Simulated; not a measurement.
# WO: magnetic states, part 3 of 4

Aim, for WO: relax the cell, then find which magnetic order is lowest.

DFT PBE, scalar-relativistic, plane waves, PAW for the base; runs at other levels say so in their headings and inputs. The steps go on from the part before. Steps at another level of theory say so in their titles or inputs.

## 4. Relaxing cell and atoms

input.yaml reads:

```yaml
crystal:
  lattice:
    - [2.7993894197, 0.0, 0.0]
    - [-1.3996947099, 2.4243423525, 0.0]
    - [0.0, 0.0, 6.38054241]
  atoms:
    - { symbol: W, position: [0.0, 0.0, 0.0] }
    - { symbol: W, position: [0.0, 0.0, 0.5] }
    - { symbol: O, position: [0.3333333333, 0.6666666667, 0.25] }
    - { symbol: O, position: [0.6666666667, 0.3333333333, 0.75] }
basis:
  ecutwfc: 420
kpoints:
  mp_grid: { grid: [18, 18, 8] }
hamiltonian:
  xc: pbe
scf:
  occupations: { method: gaussian, width: 0.1 }
output:
  forces: true
  stress: true
  eigenvalues: true
relax:
  adjacent_minimum: "off"
  f_tol: 0.01
  max_steps: 80
  cell: { stress_tol: 0.05 }
```

Run with:

```sh
$ dft run input.yaml --threads 1 --pin off --max-ram 2560MiB --backend cpu --events-out ev --progress --plain --runs-dir out
```

Standard output:

```text
Warning: RAYON_NUM_THREADS=1 ignored (pool sized by the plan → 1); use --threads N
Engine: dft, x86_64-unknown-linux-gnu
Pseudopotentials: kind: paw
Pseudopotential: W, paw, valence charge 14, recommended cutoff 420 eV (normal), W.paw
Pseudopotential: O, paw, valence charge 6, recommended cutoff 420 eV (normal), O.paw
Functional definition: PBE
  parameter kappa = 0.804
  parameter beta = 0.06672455060314922
  exchange = pbe_x(kappa = kappa, mu = beta*pi^2/3)
  correlation = pbe_c(beta = beta)
Crystal: 4 atoms, lattice volume = 43.303 Å³
Basis set: ecut = 420 eV, 861 PW (Γ), exchange–correlation on 40×40×90 points (8 copies of the dense FFT grid, shifted against one another)
Bands: 24, of which v1, the nominal top of the filled ones, is band 20 counted from 1 (19 counted from 0)
Symmetry: 24 space group operations
Space group: P63/mmc (ITA 194), of the structure as read, at distance tolerance 3.5e-5 Å
k-points: 185 of 2592
Non-local potential: W, projectors of the file, l = 0: 3, l = 1: 2, l = 2: 2, l = 3: 1
Non-local potential: O, projectors of the file, l = 0: 2, l = 1: 2, l = 2: 1
PAW form: soft (Blöchl's): semilocal exchange-correlation on the pseudo side does not see the compensation charge
PAW one-centre angular grid: W, 590 points (default); XC on 64 Gauss nodes
PAW one-centre angular grid: O, 110 points (default); XC on 64 Gauss nodes
Initial density: superposition of atomic densities (neutral atoms: chi_scale 0, normalization atom), corrected by the library's trained network
Initial wavefunctions: pseudopotential atomic-orbital guess
Functional: x = pbe(κ = 0.804, μ = 0.2195149727645171), c = pbe(β = 0.06672455060314922)
SCF iter   1: F=—  HF=-21900.958323 eV  |F-HF|=—  |Δ(HF+E_count)|=         —  Δρ=8.36e-3  dr2=1.58e-2  ethr=1.77e-3  ⟨swp⟩=5.1  Hψ=19194  notcnv=0
preconditioner: auto → Kerker (q_TF=auto, 2.692 Å⁻¹)  [metal: Δε(μ)=0.004 eV  Ē_g=9.736 eV  σ=0.100 eV  W_gap=0.03  n_scr=10 (ndim 8)  ℏωp=27.6 eV  f_vac=0.000  D(μ)=2.42/eV (n_scr^D=24)]
SCF iter   2: F=—  HF=-21900.957703 eV  |F-HF|=—  |Δ(HF+E_count)|=   6.20e-4  Δρ=4.74e-3  dr2=4.86e-3  ethr=3.95e-5  ⟨swp⟩=1.0  Hψ=5938  notcnv=0
SCF iter   3: F=—  HF=-21900.957697 eV  |F-HF|=—  |Δ(HF+E_count)|=   6.30e-6  Δρ=4.22e-4  dr2=6.03e-5  ethr=1.22e-5  ⟨swp⟩=2.8  Hψ=7546  notcnv=0
SCF iter   4: F=—  HF=-21900.957704 eV  |F-HF|=—  |Δ(HF+E_count)|=   7.12e-6  Δρ=1.55e-4  dr2=8.01e-6  ethr=1.51e-7  ⟨swp⟩=2.1  Hψ=5902  notcnv=0
SCF iter   5: F=—  HF=-21900.957704 eV  |F-HF|=—  |Δ(HF+E_count)|=   3.04e-7  Δρ=2.98e-5  dr2=4.67e-7  ethr=2.00e-8  ⟨swp⟩=2.4  Hψ=6823  notcnv=0
SCF iter   6: F=-21900.957704 eV  HF=-21900.957704 eV  |F-HF|=8.12e-9  |Δ(HF+E_count)|=   3.47e-8  Δρ=7.89e-6  dr2=2.40e-8  ethr=2.50e-10  ⟨swp⟩=6.2  Hψ=17753  notcnv=0
SCF 1 converged in 6 iterations: F = -21900.957704 eV  dr2 = 2.40e-8
relax step   1: F+E_penalty+E_count = -21900.95770415 eV  Δ(F+E_penalty+E_count) = +0.000e0 eV  max|allowed force component| = 2.776e-17 eV/Å  Δτ_max = 0.0000 Å  P = +0.141 GPa  Ω = 43.303 Å³  (6 SCF iters, dr2 threshold 1.00e-7 eV, accepted)
Crystal: 4 atoms, lattice volume = 42.766 Å³
Basis set: ecut = 420 eV, 843 PW (Γ), exchange–correlation on 40×40×90 points (8 copies of the dense FFT grid, shifted against one another)
Initial density: handed on by an earlier stage of this run
Initial wavefunctions: those handed on with the density
iter 1 solved again at ethr=7.40e-5 eV; its pass at ethr=3.10e-3 eV (dr2=2.96e-2 eV) is discarded
SCF iter   1: F=—  HF=-21900.967971 eV  |F-HF|=—  |Δ(HF+E_count)|=         —  Δρ=1.06e-2  dr2=3.06e-2  ethr=7.40e-5  ⟨swp⟩=1.4  Hψ=26309  notcnv=0
preconditioner: auto → Kerker (q_TF=auto, 2.698 Å⁻¹)  [metal: Δε(μ)=0.003 eV  Ē_g=9.697 eV  σ=0.100 eV  W_gap=0.02  n_scr=10 (ndim 8)  ℏωp=27.8 eV  f_vac=0.000  D(μ)=2.56/eV (n_scr^D=36)]
SCF iter   2: F=—  HF=-21900.962477 eV  |F-HF|=—  |Δ(HF+E_count)|=   5.49e-3  Δρ=5.89e-3  dr2=1.05e-2  ethr=7.40e-5  ⟨swp⟩=1.1  Hψ=4462  notcnv=0
SCF iter   3: F=—  HF=-21900.959729 eV  |F-HF|=—  |Δ(HF+E_count)|=   2.75e-3  Δρ=8.44e-4  dr2=3.00e-4  ethr=2.63e-5  ⟨swp⟩=2.4  Hψ=6515  notcnv=0
SCF iter   4: F=—  HF=-21900.959665 eV  |F-HF|=—  |Δ(HF+E_count)|=   6.37e-5  Δρ=3.31e-4  dr2=6.01e-5  ethr=7.50e-7  ⟨swp⟩=2.2  Hψ=6558  notcnv=0
SCF iter   5: F=—  HF=-21900.959653 eV  |F-HF|=—  |Δ(HF+E_count)|=   1.25e-5  Δρ=6.63e-5  dr2=1.96e-6  ethr=1.50e-7  ⟨swp⟩=2.3  Hψ=6702  notcnv=0
SCF iter   6: F=-21900.959653 eV  HF=-21900.959653 eV  |F-HF|=3.67e-8  |Δ(HF+E_count)|=   2.04e-7  Δρ=1.48e-5  dr2=6.30e-8  ethr=1.00e-9  ⟨swp⟩=6.7  Hψ=19632  notcnv=0
SCF 2 converged in 6 iterations: F = -21900.959653 eV  dr2 = 6.30e-8
relax step   2: F+E_penalty+E_count = -21900.95965295 eV  Δ(F+E_penalty+E_count) = -1.949e-3 eV  max|allowed force component| = 2.082e-17 eV/Å  Δτ_max = 0.0000 Å  P = +6.112 GPa  Ω = 42.766 Å³  energy of the carried Pulay correction = +2.298e-3 eV  (6 SCF iters, dr2 threshold 4.00e-7 eV, rejected (line search))
Crystal: 4 atoms, lattice volume = 43.562 Å³
iter 1 solved again at ethr=3.68e-5 eV; its pass at ethr=3.10e-3 eV (dr2=1.47e-2 eV) is discarded
SCF iter   1: F=—  HF=-21900.982776 eV  |F-HF|=—  |Δ(HF+E_count)|=         —  Δρ=6.87e-3  dr2=1.56e-2  ethr=3.68e-5  ⟨swp⟩=1.4  Hψ=25511  notcnv=0
preconditioner: auto → Kerker (q_TF=auto, 2.690 Å⁻¹)  [metal: Δε(μ)=0.012 eV  Ē_g=9.591 eV  σ=0.100 eV  W_gap=0.07  n_scr=10 (ndim 8)  ℏωp=27.6 eV  f_vac=0.000  D(μ)=2.66/eV (n_scr^D=36)]
SCF iter   2: F=—  HF=-21900.979837 eV  |F-HF|=—  |Δ(HF+E_count)|=   2.94e-3  Δρ=3.81e-3  dr2=5.52e-3  ethr=3.68e-5  ⟨swp⟩=1.2  Hψ=4499  notcnv=0
SCF iter   3: F=—  HF=-21900.978288 eV  |F-HF|=—  |Δ(HF+E_count)|=   1.55e-3  Δρ=6.51e-4  dr2=1.83e-4  ethr=1.38e-5  ⟨swp⟩=2.4  Hψ=6568  notcnv=0
SCF iter   4: F=—  HF=-21900.978244 eV  |F-HF|=—  |Δ(HF+E_count)|=   4.41e-5  Δρ=2.55e-4  dr2=3.52e-5  ethr=4.57e-7  ⟨swp⟩=2.1  Hψ=6434  notcnv=0
SCF iter   5: F=—  HF=-21900.978238 eV  |F-HF|=—  |Δ(HF+E_count)|=   5.42e-6  Δρ=4.89e-5  dr2=8.51e-7  ethr=8.79e-8  ⟨swp⟩=2.3  Hψ=6687  notcnv=0
SCF iter   6: F=—  HF=-21900.978239 eV  |F-HF|=—  |Δ(HF+E_count)|=   7.76e-7  Δρ=1.05e-5  dr2=3.67e-8  ethr=2.13e-9  ⟨swp⟩=2.1  Hψ=6429  notcnv=0
SCF iter   7: F=—  HF=-21900.978239 eV  |F-HF|=—  |Δ(HF+E_count)|=   2.65e-8  Δρ=2.04e-6  dr2=1.09e-9  ethr=9.17e-11  ⟨swp⟩=2.1  Hψ=6628  notcnv=0
SCF iter   8: F=—  HF=-21900.978239 eV  |F-HF|=—  |Δ(HF+E_count)|=   1.06e-9  Δρ=3.87e-7  dr2=5.05e-11  ethr=2.73e-12  ⟨swp⟩=2.2  Hψ=6574  notcnv=0
SCF iter   9: F=-21900.978239 eV  HF=-21900.978239 eV  |F-HF|=1.46e-11  |Δ(HF+E_count)|=  3.27e-11  Δρ=6.49e-8  dr2=1.11e-12  ethr=1.00e-12  ⟨swp⟩=4.3  Hψ=15291  notcnv=0
SCF 3 converged in 9 iterations: F = -21900.978239 eV  dr2 = 1.11e-12
relax step   3: F+E_penalty+E_count = -21900.97823902 eV  Δ(F+E_penalty+E_count) = -2.053e-2 eV  max|allowed force component| = 5.320e-17 eV/Å  Δτ_max = 0.0000 Å  P = -0.868 GPa  Ω = 43.562 Å³  energy of the carried Pulay correction = -8.111e-4 eV  (9 SCF iters, accepted)
[... 12 lines left out ...]
relax step   4: F+E_penalty+E_count = -21900.98386961 eV  Δ(F+E_penalty+E_count) = -5.631e-3 eV  max|allowed force component| = 3.469e-17 eV/Å  Δτ_max = 0.0000 Å  P = +0.221 GPa  Ω = 43.481 Å³  energy of the carried Pulay correction = -4.200e-4 eV  (6 SCF iters, dr2 threshold 4.00e-7 eV, accepted)
[... 13 lines left out ...]
relax step   5: F+E_penalty+E_count = -21900.98379881 eV  Δ(F+E_penalty+E_count) = +7.080e-5 eV  max|allowed force component| = 5.551e-17 eV/Å  Δτ_max = 0.0000 Å  P = -0.012 GPa  Ω = 43.510 Å³  energy of the carried Pulay correction = -5.330e-4 eV  (6 SCF iters, dr2 threshold 2.70e-7 eV, accepted)
[... 11 lines left out ...]
relax step   6: F+E_penalty+E_count = -21900.98495341 eV  Δ(F+E_penalty+E_count) = -1.155e-3 eV  max|allowed force component| = 7.228e-17 eV/Å  Δτ_max = 0.0000 Å  P = +0.021 GPa  Ω = 43.510 Å³  stress off target by 1.69e-1 GPa  SCF on the basis re-selected at this cell (its energy is not comparable with the rows above)  (6 SCF iters)
[... 14 lines left out ...]
relax step   7: F+E_penalty+E_count = -21900.98494318 eV  Δ(F+E_penalty+E_count) = +1.023e-5 eV  max|allowed force component| = 5.551e-17 eV/Å  Δτ_max = 0.0000 Å  P = -0.004 GPa  Ω = 43.519 Å³  energy of the carried Pulay correction = -2.419e-5 eV  (6 SCF iters, dr2 threshold 7.15e-8 eV, accepted)
iter 1 solved again at ethr=3.00e-9 eV; its pass at ethr=3.10e-3 eV (dr2=1.20e-6 eV) is discarded
SCF iter   1: F=—  HF=-21900.984977 eV  |F-HF|=—  |Δ(HF+E_count)|=         —  Δρ=3.63e-6  dr2=7.75e-10  ethr=3.00e-9  ⟨swp⟩=4.2  Hψ=34911  notcnv=0
preconditioner: auto → Kerker (q_TF=auto, 2.690 Å⁻¹)  [metal: Δε(μ)=0.010 eV  Ē_g=9.572 eV  σ=0.100 eV  W_gap=0.06  n_scr=10 (ndim 8)  ℏωp=27.6 eV  f_vac=0.000  D(μ)=2.57/eV (n_scr^D=36)]
SCF iter   2: F=—  HF=-21900.984976 eV  |F-HF|=—  |Δ(HF+E_count)|=   9.40e-7  Δρ=1.88e-6  dr2=1.84e-10  ethr=1.94e-12  ⟨swp⟩=3.1  Hψ=8212  notcnv=0
iter 3 did not close the SCF: its close was put off for the readings that it lacked (scf_convergence_deferred on its scf_iter line)
SCF iter   3: F=-21900.984976 eV  HF=-21900.984976 eV  |F-HF|=1.46e-11  |Δ(HF+E_count)|=  5.02e-10  Δρ=2.17e-7  dr2=3.84e-12  ethr=1.00e-12  ⟨swp⟩=2.6  Hψ=6082  notcnv=0
iter 4 did not close the SCF: its close was put off for the readings that it lacked (scf_convergence_deferred on its scf_iter line)
SCF iter   4: F=-21900.984976 eV  HF=-21900.984976 eV  |F-HF|=1.09e-11  |Δ(HF+E_count)|=    0.00e0  Δρ=3.98e-8  dr2=6.08e-13  ethr=1.00e-12  ⟨swp⟩=1.0  Hψ=4440  notcnv=0
iter 5 did not close the SCF: its close was put off for the readings that it lacked (scf_convergence_deferred on its scf_iter line)
SCF iter   5: F=-21900.984976 eV  HF=-21900.984976 eV  |F-HF|=3.64e-12  |Δ(HF+E_count)|=  7.28e-12  Δρ=8.17e-9  dr2=3.29e-14  ethr=1.00e-12  ⟨swp⟩=1.0  Hψ=4440  notcnv=0
iter 6 did not close the SCF: its close was put off for the readings that it lacked (scf_convergence_deferred on its scf_iter line)
SCF iter   6: F=-21900.984976 eV  HF=-21900.984976 eV  |F-HF|=7.28e-12  |Δ(HF+E_count)|=  7.28e-12  Δρ=3.75e-9  dr2=5.06e-15  ethr=1.00e-12  ⟨swp⟩=1.0  Hψ=4440  notcnv=0
SCF iter   7: F=-21900.984976 eV  HF=-21900.984976 eV  |F-HF|=3.64e-12  |Δ(HF+E_count)|=    0.00e0  Δρ=5.97e-10  dr2=1.21e-16  ethr=1.00e-12  ⟨swp⟩=1.3  Hψ=9785  notcnv=0
SCF 8 converged in 7 iterations: F = -21900.984976 eV  dr2 = 1.21e-16
relax step   8: F+E_penalty+E_count = -21900.98497621 eV  Δ(F+E_penalty+E_count) = -3.303e-5 eV  max|allowed force component| = 5.551e-17 eV/Å  Δτ_max = 0.0000 Å  P = -0.004 GPa  Ω = 43.519 Å³  stress off target by 7.17e-3 GPa  SCF on the basis re-selected at this cell (its energy is not comparable with the rows above)  (7 SCF iters)
basis re-selected at this cell: Δ(F+E_penalty+E_count) = -3.303e-5 eV, ΔP = +0.000 GPa vs the last step (what re-selecting the basis moved, of the pressure what is left beyond the Pulay correction that the steps carried, after the strain that the cell walked since its last selection, with what the two solves' SCF thresholds leave and, on support functions, any second-order correction that the steps lacked; it is no measure of the basis error at this ecutwfc). This SCF's stress stands 7.17e-3 GPa from its target on what of the cell is left free (relax.cell.stress_tol is 5.00e-2 GPa) and its largest allowed force component is 5.55e-17 eV/Å (relax.f_tol is 1.00e-2 eV/Å): within both
SCF converged after 7 iterations
Free energy (F): -21900.984976 eV
Harris-Foulkes:  -21900.984976 eV  (|F-HF|=3.64e-12)
Internal energy: -21900.972117 eV  (E = F + TS)
E sigma→0 (E₀):  -21900.978547 eV
Entropy (-TS):   -0.012859 eV (-3.215 meV/atom)
Fermi energy:    21.080148 eV
--- Per-component energies (eV) ---
  E_band       = -134.429332
  E_kinetic    = 1254.555307
  E_local      = -1667.479636  (includes V_loc(G=0)·N_el)
  E_nonlocal   = 99.690338
  E_hartree    = 583.096565
  E_xc         = -680.933958
  E_vxc        = -665.506211  (∫ρ·V_xc dr)
  E_paw        = -17441.305147  (= ΣΔE_a)
  E_vpaw       = -321.886868  (= ΣTr[D̂ρ^β])
  E_aug_tail   = 0.004606  (compensation charges beyond the density's cutoff)
  E_ewald      = -4048.600193
  E_smearing   = -0.012859  (= −TS)
  E_closure    = 0.000000  (closes the sum)
  Σ components = -21900.984976   (vs F -21900.984976, Δ=0.00e0)
--- Forces (eV/Å), atoms counted from 1 ---
  atom   1  W      0.00000000    -0.00000000    -0.00000000
  atom   2  W      0.00000000     0.00000000     0.00000000
  atom   3  O      0.00000000    -0.00000000    -0.00000000
  atom   4  O     -0.00000000     0.00000000     0.00000000
  max |Σ_I F_I| component: 9.25e-18 eV/Å
--- Stress (GPa, compression-positive) ---
       -0.002940      -0.000000       0.000000
       -0.000000      -0.002940       0.000000
        0.000000       0.000000      -0.007170
  P = ⅓ Tr σ = -0.0043 GPa (-0.043 kbar)
--- Band table (eV; the first three rows and the last of 185) ---
  k-point 0: bands = ["-54.2930", "-54.2862", "-19.1632", "-18.9159", "-17.8126", "-17.8126", "-17.7992", "-17.7992", "-1.5921", "-0.5610", "10.0110", "13.9326", "14.5285", "14.7953", "14.7953", "16.0758", "16.0758", "18.1435", "19.3489", "19.3489", "20.1936", "20.1936", "20.4760", "22.7235"]
  k-point 1: bands = ["-54.2927", "-54.2865", "-19.1540", "-18.9255", "-17.8121", "-17.8121", "-17.7997", "-17.7997", "-1.5558", "-0.6039", "10.1048", "13.4345", "14.8313", "14.8313", "14.9972", "16.0043", "16.0043", "18.0416", "19.4226", "19.4226", "20.1908", "20.1908", "20.6127", "22.7207"]
  k-point 2: bands = ["-54.2920", "-54.2872", "-19.1278", "-18.9529", "-17.8107", "-17.8107", "-17.8012", "-17.8012", "-1.4514", "-0.7242", "10.3783", "12.7209", "14.9376", "14.9376", "15.6336", "15.8180", "15.8180", "17.7554", "19.6078", "19.6078", "20.1745", "20.1745", "21.0069", "22.7240"]
  k-point 184: bands = ["-54.1757", "-54.1757", "-18.7987", "-18.7987", "-18.6293", "-18.6293", "-18.6200", "-18.6200", "-0.0740", "-0.0740", "11.8712", "11.8712", "12.7583", "12.7583", "13.0870", "13.0870", "18.8069", "18.8069", "20.6150", "20.6150", "20.9527", "20.9527", "22.3813", "22.3813"]
--- Relaxed structure (6 steps of the walk, 5 accepted, 2 SCFs on fresh bases) ---
  F+E_penalty+E_count = -21900.98497621 eV   max|allowed force component| = 5.551e-17 eV/Å   (the final SCF, on the basis selected at the relaxed cell)
  cell:  # Å, volume = 43.5192 Å³
    - [2.7746900319404597, 2.861270077600688e-11, -6.601875089812728e-33]
    - [-1.3873450159950091, 2.402952055273587, 1.8819773625249044e-33]
    - [-1.4814111071160328e-32, -3.7345120060048616e-33, 6.527121342270109]
  atoms:
    - { symbol: W, position: [4.409806561611371e-34, 3.9720667795535677e-35, -3.395747646845654e-35] }
    - { symbol: W, position: [2.1730131891970085e-34, 3.3100556498067955e-35, 0.49999999999999994] }
    - { symbol: O, position: [0.3333333333333333, 0.6666666666666666, 0.24999999999999997] }
    - { symbol: O, position: [0.6666666666666665, 0.3333333333333333, 0.7499999999999999] }
```

Wall time 62 s (1 thread of Intel Xeon Platinum 8488C (Sapphire Rapids), shared host); peak memory 0.51 GiB.

Step by step:

```csv
step,energy from step 1 (eV/cell),largest force component (eV/Å),pressure (GPa),volume (Å³)
1,0.0000,0.0000,0.14,43.30
2,-0.0019,0.0000,6.11,42.77
3,-0.0205,0.0000,-0.87,43.56
4,-0.0262,0.0000,0.22,43.48
5,-0.0261,0.0000,-0.01,43.51
6,-0.0272,0.0000,0.02,43.51
7,-0.0272,0.0000,0.00,43.52
8,-0.0273,0.0000,0.00,43.52
```

Step 1 is the start. Steps 6, 8 each repeat the geometry before them on a plane-wave basis chosen anew, so the energy can jump there without any move. Step 2 was tried and not accepted. The walk judges its steps with a correction for the finite basis (Pulay term) that this column leaves out, so accepted steps can climb here and lower ones be refused.

|  | before | after | change |
| --- | --- | --- | --- |
| a (Å) | 2.799 | 2.775 | -0.9 % |
| b (Å) | 2.799 | 2.775 | -0.9 % |
| c (Å) | 6.381 | 6.527 | +2.3 % |
| volume (Å³/atom) | 10.83 | 10.88 | +0.5 % |
| shortest distance (Å) | 2.271 | 2.287 | +0.7 % |
| space group (0.01 Å) | P6_3/mmc | P6_3/mmc | same |

The run keeps the 24 symmetry operations of the start, so it could not have lowered the symmetry.

## 5. Start: large parallel starting moments

input.yaml reads:

```yaml
crystal:
  lattice:
    - [2.7746900319, 0.0, 0.0]
    - [-1.387345016, 2.4029520553, 0.0]
    - [0.0, 0.0, 6.5271213423]
  atoms:
    - { symbol: W, position: [0.0, 0.0, 0.0], spin: 2.5 }
    - { symbol: W, position: [0.0, 0.0, 0.5], spin: 2.5 }
    - { symbol: O, position: [0.3333333333, 0.6666666667, 0.25] }
    - { symbol: O, position: [0.6666666667, 0.3333333333, 0.75] }
basis:
  ecutwfc: 420
kpoints:
  mp_grid: { grid: [18, 18, 8] }
hamiltonian:
  xc: pbe
scf:
  occupations: { method: gaussian, width: 0.1 }
  lower_state_search: "off"
output:
  forces: true
  stress: true
  eigenvalues: true
  populations: true
magnetization:
  spin_polarized: true
```

Run with:

```sh
$ dft run input.yaml --threads 1 --pin off --max-ram 2560MiB --backend cpu --events-out ev --progress --plain --runs-dir out
```

Standard output, shortened:

```text
Warning: RAYON_NUM_THREADS=1 ignored (pool sized by the plan → 1); use --threads N
[...]
Pseudopotentials: kind: paw
Pseudopotential: W, paw, valence charge 14, recommended cutoff 420 eV (normal), W.paw
Pseudopotential: O, paw, valence charge 6, recommended cutoff 420 eV (normal), O.paw
Functional definition: PBE
[...]
Crystal: 4 atoms, lattice volume = 43.519 Å³
Basis set: ecut = 420 eV, 849 PW (Γ), exchange–correlation on 40×40×90 points (8 copies of the dense FFT grid, shifted against one another)
[...]
WARN: the starting moments were not kept: the SCF closed with an absolute magnetisation of 1.3e-6 μB, where they sum to 5 μB in size (2 sites). That is at most 0.1 of that sum. Measured as dr2_m measures the in/out step, that magnetisation stands 2.8e-13 eV from none, at or under the [...]
  atom   3  O     -0.00000000    -0.00000000     0.00000000
  atom   4  O      0.00000000     0.00000000     0.00000000
[...]
--- Stress (GPa, compression-positive) ---
       -0.002948       0.000000       0.000000
        0.000000      -0.002948       0.000000
        0.000000       0.000000      -0.007171
  P = ⅓ Tr σ = -0.0044 GPa (-0.044 kbar)
--- Band table (eV; the first three rows and the last of 370) ---
[... band rows left out ...]
[...]
--- Löwdin populations: 4 sites ---
  site symbol       q [e]    m [muB]
     0      W     13.2827    -0.0000
     1      W     13.2827    -0.0000
     2      O      6.6257    -0.0000
     3      O      6.6257    -0.0000
  spilling = 0.004582 (of n_electrons = 40.000000)
```

Run time: 29 s. Hardware: 1 thread of Intel Xeon Platinum 8488C (Sapphire Rapids), shared host; peak memory 0.59 GiB.

Result: -5475.2446 eV/atom at zero smearing, pressure 0.00 GPa and no gap on the mesh. The moments have vanished. The log warns that the starting moments were lost.

## 6. Magnetic start: antiferromagnetic in the cell, signs +-

input.yaml: that of step 5 with these lines changed.

```diff
@@ -6,4 +6,4 @@
   atoms:
-    - { symbol: W, position: [0.0, 0.0, 0.0], spin: 2.5 }
-    - { symbol: W, position: [0.0, 0.0, 0.5], spin: 2.5 }
+    - { symbol: W, position: [0.0, 0.0, 0.0], spin: 1.0 }
+    - { symbol: W, position: [0.0, 0.0, 0.5], spin: -1.0 }
     - { symbol: O, position: [0.3333333333, 0.6666666667, 0.25] }
```

Run with:

```sh
$ dft run input.yaml --threads 1 --pin off --max-ram 2560MiB --backend cpu --events-out ev --progress --plain --runs-dir out
```

Standard output, shortened:

```text
Warning: RAYON_NUM_THREADS=1 ignored (pool sized by the plan → 1); use --threads N
[...]
Pseudopotentials: kind: paw
Pseudopotential: W, paw, valence charge 14, recommended cutoff 420 eV (normal), W.paw
Pseudopotential: O, paw, valence charge 6, recommended cutoff 420 eV (normal), O.paw
Functional definition: PBE
[...]
Crystal: 4 atoms, lattice volume = 43.519 Å³
Basis set: ecut = 420 eV, 849 PW (Γ), exchange–correlation on 40×40×90 points (8 copies of the dense FFT grid, shifted against one another)
[...]
WARN: the starting moments were not kept: the SCF closed with an absolute magnetisation of 7.7e-6 μB, where they sum to 2 μB in size (2 sites). That is at most 0.1 of that sum. Measured as dr2_m measures the in/out step, that magnetisation stands 1.0e-11 eV from none, at or under the [...]
  atom   3  O      0.00000000    -0.00000000    -0.00000114
  atom   4  O      0.00000000     0.00000000     0.00000114
[...]
--- Stress (GPa, compression-positive) ---
       -0.003005       0.000000      -0.000000
        0.000000      -0.003005      -0.000000
       -0.000000      -0.000000      -0.007165
  P = ⅓ Tr σ = -0.0044 GPa (-0.044 kbar)
--- Band table (eV; the first three rows and the last of 532) ---
[... band rows left out ...]
[...]
--- Löwdin populations: 4 sites ---
  site symbol       q [e]    m [muB]
     0      W     13.2827    -0.0000
     1      W     13.2827     0.0000
     2      O      6.6257     0.0000
     3      O      6.6257     0.0000
  spilling = 0.004582 (of n_electrons = 40.000000)
```

Wall time 42 s (1 thread of Intel Xeon Platinum 8488C (Sapphire Rapids), shared host); peak memory 0.7 GiB.

Read-out: -5475.2446 eV/atom at zero smearing, pressure 0.00 GPa and no gap on the mesh. The moments have vanished. The log warns that the starting moments were lost.

## 7. Which state is lowest

All runs keep the base geometry. Signs run over the atoms with starting moments. Energies are extrapolated to zero smearing. Site moments are spin moments in atom-centred spheres that scale with the neighbour distance.

```tsv
start	ends	energy above the lowest (meV/atom)	site moments (μB)	gap on the mesh (eV)	pressure (GPa)	CPU time
no spin	non-magnetic (imposed)	0.00	none	metal	0.0	62 s
large parallel starting moments	non-magnetic	0.00	none over 0.05	metal	0.0	29 s
antiferromagnetic in the cell, signs +-	non-magnetic	0.00	none over 0.05	metal	0.0	42 s
```

(Part 3 of 4 ends here.)
